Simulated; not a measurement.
**H₈OSSi₂: search for a transition state**

Aim: find the saddle point of a four-centre ligand exchange that is to form Si1–S8, H2–H7 and break Si1–H2, H7–S8, prove it by its vibrations, and relax downhill on both sides to see what it joins.

The runs use an electronic-structure code, Gaussian basis; PBE0-D4, def2-SVP first, then def2-TZVP.

152 further runs of the same task are left out: 152 set aside as unsound or not needed. Runs told in other sessions of the task aren't counted.

## 1. Starting geometry

The guess: 12 atoms, charge 0, spin multiplicity 1.

Atoms are counted from 1 here; the program's logs count them from 0.

Bond lengths: Si1–O3 1.606 Å, Si1–H5 1.451 Å, Si1–H6 1.477 Å, Si1–S8 2.361 Å, O3–Si4 1.625 Å, Si4–H9 1.463 Å, Si4–H10 1.462 Å, Si4–H11 1.459 Å, H7–S8 1.586 Å, S8–H12 1.327 Å. Angles: O3–Si1–H5 131.0°, O3–Si1–H6 97.2°, O3–Si1–S8 111.1°, H5–Si1–H6 104.5°, H5–Si1–S8 110.9°, H6–Si1–S8 93.2°, Si1–O3–Si4 152.3°, O3–Si4–H9 105.3°, O3–Si4–H10 109.9°, O3–Si4–H11 103.3°, H9–Si4–H10 111.2°, H9–Si4–H11 114.0°, H10–Si4–H11 112.6°, Si1–S8–H7 65.6°, Si1–S8–H12 93.0°, H7–S8–H12 91.2°.

As a file:

```
atom     x (Å)     y (Å)     z (Å)
 Si1   0.67410   0.50270   0.62250
  H2   0.64870  -1.42450   0.36290
  O3  -0.70310   0.57030  -0.20010
 Si4  -2.20180   0.04460  -0.54340
  H5   0.94820   0.09120   1.98620
  H6   0.97150   1.94980   0.60680
  H7   1.60440  -1.26950  -0.37210
  S8   2.48770  -0.02190  -0.79500
  H9  -3.04190   0.53560   0.54850
 H10  -2.21510  -1.41570  -0.60480
 H11  -2.48680   0.66280  -1.83420
 H12   3.31410  -0.22550   0.22260
```

Distances that are to change: Si1–S8 2.36 Å, H2–H7 1.22 Å, Si1–H2 1.94 Å, H7–S8 1.59 Å.

## 2. Relaxing the guess with the reacting distances held

The input, hold/in.yaml:

```yaml
crystal:
  periodic: [false, false, false]
  atoms:
    - {symbol: Si, position_ang: [0.674100, 0.502700, 0.622500]}
    - {symbol: H, position_ang: [0.648700, -1.424500, 0.362900]}
    - {symbol: O, position_ang: [-0.703100, 0.570300, -0.200100]}
    - {symbol: Si, position_ang: [-2.201800, 0.044600, -0.543400]}
    - {symbol: H, position_ang: [0.948200, 0.091200, 1.986200]}
    - {symbol: H, position_ang: [0.971500, 1.949800, 0.606800]}
    - {symbol: H, position_ang: [1.604400, -1.269500, -0.372100]}
    - {symbol: S, position_ang: [2.487700, -0.021900, -0.795000]}
    - {symbol: H, position_ang: [-3.041900, 0.535600, 0.548500]}
    - {symbol: H, position_ang: [-2.215100, -1.415700, -0.604800]}
    - {symbol: H, position_ang: [-2.486800, 0.662800, -1.834200]}
    - {symbol: H, position_ang: [3.314100, -0.225500, 0.222600]}
basis:
  gaussian: {orbitals: def2-SVP}
hamiltonian: {xc: pbe0, dispersion: d4}
relax: {f_tol: 0.04, max_steps: 150, escape_saddle: false, constraints: [{distance: [0, 7]}, {distance: [1, 6]}, {distance: [0, 1]}, {distance: [6, 7]}]}
```

Command:

```bash
$ dft run in.yaml --threads 4 --pin off --events-out ev --progress --plain --max-ram 9574MiB
```

The runs that follow: Force constants to start from; Saddle search in the small basis; Saddle search in triple zeta; Vibrations at the point found; Relaxing after a step of 0.30 Å one way along the mode; Relaxing after a step of 0.30 Å the other way along the mode.

**Question.** What will these runs give? Wanted: imaginary mode; barrier from the start side; barrier from the end side; energy of the step; pairs that change; zero-point energy at the saddle.

The runs gave:

```
                       quantity                                                     value
                 imaginary mode                                                 906i cm⁻¹
    barrier from the start side                                              164.5 kJ/mol
      barrier from the end side                                              211.1 kJ/mol
             energy of the step                                              -46.6 kJ/mol
              pairs that change  Si1–S8 formed, H2–H7 formed, Si1–H2 broken, H7–S8 broken
zero-point energy at the saddle                                                  1.925 eV
```

In words: One imaginary mode, 906i cm⁻¹, makes this a first-order saddle. It joins the planned start and end. At PBE0-D4/def2-TZVP the electronic barrier is 164.5 kJ/mol, about 66 kT at 298 K, and the step runs 46.6 kJ/mol downhill. A step off the saddle overshot and began above it in energy, so the link to its end is likely but not proven. The ends are the nearest minima, not always the lowest complexes.

Time and hardware: 160 of the runs behind this (inputs of 2 to 12 atoms) took 0.05 s to 4.2 min of wall time each (median 2.3 s), on 4 threads of Arm Neoverse V2. For example: PBE0-D4/def2-SVP (5 runs, 12 atoms), 0.9 to 60 s each; PBE0-D4/def2-TZVP relaxation (4 runs, 2 to 10 atoms), 0.1 to 58 s each; PBE0-D4/def2-TZVP vibrational analysis (7 runs, 2 to 12 atoms), 0.2 s to 2.3 min each; PBE0-D4/def2-TZVP (2 runs, 12 atoms), 89 s to 4.2 min each. The times give a sense of scale, and aren't a controlled comparison. The hosts were shared, and the program was a development build.
